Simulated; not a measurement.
# LiSb3 on several prototypes: ranking of structure types by relaxed energy from a Python script

A script is to give a ranking of structure types by relaxed energy; the system is LiSb3 on several prototypes.

All numbers are computed with an electronic-structure code through its Python package. Level of theory: DFT PBE, plane waves, PAW.

### Step 1. The system

LiSb3 Pm-3m: Symmetry: Pm-3m, No. 221, cubic system. Conventional cell: a = 5.110 Å, b = 5.110 Å, c = 5.110 Å, α = 90.00°, β = 90.00°, γ = 90.00°. Li (site symmetry m-3m) is surrounded by 6 Sb at 2.56 Å. Around Sb (site symmetry 4/mmm) lie 2 Li at 2.56 Å.

LiSb3 Fm-3m: It takes space group Fm-3m (No. 225, cubic). The conventional cell has a = 7.430 Å, b = 7.430 Å, c = 7.430 Å, α = 90.00°, β = 90.00°, γ = 90.00°. Around Li (site symmetry m-3m) lie 8 Sb at 3.22 Å. Sb (site symmetry m-3m) has 8 Sb at 3.22 Å as nearest neighbours. Around Sb (site symmetry -43m) lie 4 Li at 3.22 Å and 4 Sb at 3.22 Å.

No structure file is read: the coordinates are typed or built in the script.

### Step 2. Script

lisb3_prototypes.py

```python
"""LiSb3 on common prototypes, each relaxed."""

import dft as az
import numpy as np

CUTOFF_EV = 420
FUNCTIONAL = "pbe"
KSPACING = 0.36
SMEARING = "cold"
WIDTH_EV = 0.01


def reo3(a_site, b_site, a):
    return (
        az.Lattice.cubic(a)
        .space_group(221)
        .atom(a_site, (0, 0, 0))
        .atom(b_site, (0.5, 0, 0))
    )


def cu3au(a_site, b_site, a):
    return (
        az.Lattice.cubic(a)
        .space_group(221)
        .atom(a_site, (0, 0, 0))
        .atom(b_site, (0, 0.5, 0.5))
    )


def fe3al(A, B, a):
    return (
        az.Lattice.fcc(a)
        .space_group(225)
        .atom(A, (0, 0, 0))
        .atom(B, (0.5, 0.5, 0.5))
        .atom(B, (0.25, 0.25, 0.25))
        .primitive()
    )


def run_phase(name, crystal):
    calc = crystal.calculation()
    calc = calc.basis(CUTOFF_EV)
    calc = calc.functional(FUNCTIONAL)
    calc = calc.kpoints(spacing=KSPACING)
    calc = calc.occupations(SMEARING, width=WIDTH_EV)
    calc = calc.stress()
    calc = calc.band_table()
    calc = calc.relax(force_tolerance=0.01, cell=True)
    return calc.run(threads=1, backend="cpu")


def pressure_gpa(outcome):
    return float(np.trace(outcome.report["stress_gpa"]) / 3)


def volume_per_atom(outcome):
    return abs(np.linalg.det(outcome.lattice.cell_ang)) / len(outcome.lattice.sites)


def main() -> None:
    # a is a first guess in angstrom
    phases = {}
    phases["ReO3"] = reo3("Li", "Sb", 5.11)
    phases["Cu3Au"] = cu3au("Li", "Sb", 4.68)
    phases["Fe3Al"] = fe3al("Li", "Sb", 7.43)

    done = {}
    for name, crystal in phases.items():
        done[name] = run_phase(name, crystal)
        print(f"{name}: {done[name].report['energy_sigma0_ev']:.4f} eV, {len(done[name].lattice.sites)} atoms")

    energy = {name: o.report["energy_sigma0_ev"] / len(o.lattice.sites) for name, o in done.items()}
    lowest = min(energy.values())
    rows = [(name, len(o.lattice.sites), 1000 * (energy[name] - lowest), pressure_gpa(o), volume_per_atom(o)) for name, o in done.items()]
    rows.sort(key=lambda row: row[2])
    print("| phase | atoms | dE (meV/atom) | P (GPa) | V (A^3/atom) |")
    print("| --- | --- | --- | --- | --- |")
    for row in rows:
        print(f"| {row[0]} | {row[1]:d} | {row[2]:.1f} | {row[3]:.2f} | {row[4]:.3f} |")
    print("order:", " < ".join(row[0] for row in rows))


if __name__ == "__main__":
    main()
```

### Step 3. The input behind the calls

The engine receives this input (first run):

```yaml
crystal:
  lattice:
    bravais: cubic
    a: 5.11
  space_group: 221
  atoms:
    - { symbol: Li, position: [0.0, 0.0, 0.0] }
    - { symbol: Sb, position: [0.5, 0.0, 0.0] }
basis:
  ecutwfc: 420.0
kpoints:
  mp_grid:
    kspacing: 0.36
hamiltonian:
  xc: pbe
scf:
  occupations:
    method: cold
    width: 0.01
relax:
  f_tol: 0.01
  cell: {}
output:
  stress: true
  eigenvalues: true
```

### Step 4. Launch

Started as:

```console
$ python lisb3_prototypes.py
```

What it wrote:

```text
ReO3: -19656.4385 eV, 4 atoms
Cu3Au: -19658.2365 eV, 4 atoms
Fe3Al: -19658.0156 eV, 4 atoms
| phase | atoms | dE (meV/atom) | P (GPa) | V (A^3/atom) |
| --- | --- | --- | --- | --- |
| Cu3Au | 4 | 0.0 | -0.00 | 25.566 |
| Fe3Al | 4 | 55.2 | -0.01 | 25.885 |
| ReO3 | 4 | 449.5 | -0.03 | 32.359 |
order: Cu3Au < Fe3Al < ReO3
```

It took 21 s on 1 thread of Arm Neoverse V2, shared host; peak memory 0.45 GiB.

### Step 5. Inputs of later runs

The engine's inputs for the other runs:

Run 2, against run 1:

```diff
@@ -4 +4 @@
-    a: 5.11
+    a: 4.68
@@ -8 +8 @@
-    - { symbol: Sb, position: [0.5, 0.0, 0.0] }
+    - { symbol: Sb, position: [0.0, 0.5, 0.5] }
```

Run 3, against run 1:

```diff
@@ -3,3 +3,3 @@
-    bravais: cubic
-    a: 5.11
-  space_group: 221
+    bravais: fcc
+    a: 7.43
+  space_group: 225
@@ -8 +8,3 @@
-    - { symbol: Sb, position: [0.5, 0.0, 0.0] }
+    - { symbol: Sb, position: [0.5, 0.5, 0.5] }
+    - { symbol: Sb, position: [0.25, 0.25, 0.25] }
+  reduce_to_primitive: true
```

Lines on the test bed's own set-up are left out of the output.

### Step 6. Run by run

From the records of these 3 runs:

| run | space group at the end | energy from run 2 (meV/atom) | final volume (Å³/atom) | pressure (GPa) | SCF cycles in all | CPU time (s) |
| --- | --- | --- | --- | --- | --- | --- |
| 1 | Pm-3m | 449.49 | 32.36 | -0.03 | 22 | 8.5 |
| 2 | Pm-3m | 0.00 | 25.57 | 0.00 | 18 | 5.5 |
| 3 | Fm-3m | 55.22 | 25.89 | -0.01 | 19 | 6 |

Energies are extrapolated to zero smearing width, as in the script. 

### Step 7. Path of the relaxation of run 1

Step by step:

| step | E - E(step 1) (eV/cell) | largest force component (eV/Å) | pressure (GPa) | volume (Å³) |
| --- | --- | --- | --- | --- |
| 1 | 0.0000 | 0.0000 | -0.95 | 133.43 |
| 2 | -0.0086 | 0.0000 | 0.65 | 126.83 |
| 3 | -0.0132 | 0.0000 | -0.04 | 129.43 |
| 4 | -0.0126 | 0.0000 | -0.03 | 129.43 |

Step 1 is the start. Step 4 repeats the geometry before it on a plane-wave basis chosen anew for that cell, so its energy need not be comparable with the rows above.

|  | before | after | change |
| --- | --- | --- | --- |
| a (Å) | 5.110 | 5.058 | -1.0 % |
| b (Å) | 5.110 | 5.058 | -1.0 % |
| c (Å) | 5.110 | 5.058 | -1.0 % |
| volume (Å³/atom) | 33.36 | 32.36 | -3.0 % |
| shortest distance (Å) | 2.555 | 2.529 | -1.0 % |
| space group (0.01 Å) | Pm-3m | Pm-3m | same |

Forces and stress were held to the start's 48 operations: a distortion of lower symmetry was not tested.

### Step 8. How the relaxation of run 3 went

Step by step:

| step | E - E(step 1) (eV/cell) | largest force component (eV/Å) | pressure (GPa) | volume (Å³) |
| --- | --- | --- | --- | --- |
| 1 | 0.0000 | 0.0000 | 0.47 | 102.54 |
| 2 | -0.0007 | 0.0000 | -0.26 | 104.11 |
| 3 | -0.0013 | 0.0000 | 0.00 | 103.54 |
| 4 | -0.0014 | 0.0000 | -0.01 | 103.54 |

Step 1 is the start. Step 4 repeats the geometry before it on a plane-wave basis chosen anew for that cell, so its energy need not be comparable with the rows above.

Lengths and angles in the start's conventional setting:

|  | before | after | change |
| --- | --- | --- | --- |
| a (Å) | 7.430 | 7.454 | +0.3 % |
| b (Å) | 7.430 | 7.454 | +0.3 % |
| c (Å) | 7.430 | 7.454 | +0.3 % |
| volume (Å³/atom) | 25.64 | 25.89 | +1.0 % |
| shortest distance (Å) | 3.217 | 3.228 | +0.3 % |
| space group (0.01 Å) | Fm-3m | Fm-3m | same |

Forces and stress were held to the start's 48 operations: a distortion of lower symmetry was not tested.

### Step 9. Results

| quantity | value |
| --- | --- |
| runs compared | 3 |
| lowest | run 2 (Pm-3m) |
| next above it by | 55.2 meV/atom |

Of those tried, run 2 (Pm-3m) is lowest; run 3 (Fm-3m) lies 55.2 meV/atom above it. In run 1, over 2 moves the cell shrank by 3.0 % in volume, and the space group stayed Pm-3m. In run 3, the volume grew by 1.0 % over 2 moves, and the space group stayed Fm-3m. For the metals among these cells the mesh is coarse, so their volumes and pressures are rough. Pressure is positive in compression. The cells are built on prototypes, so they need not be phases found in nature. Rows bear the name of their start, and a relaxation keeps or raises the symmetry. Differences under about 40 meV an atom lie within the error of mesh and functional.
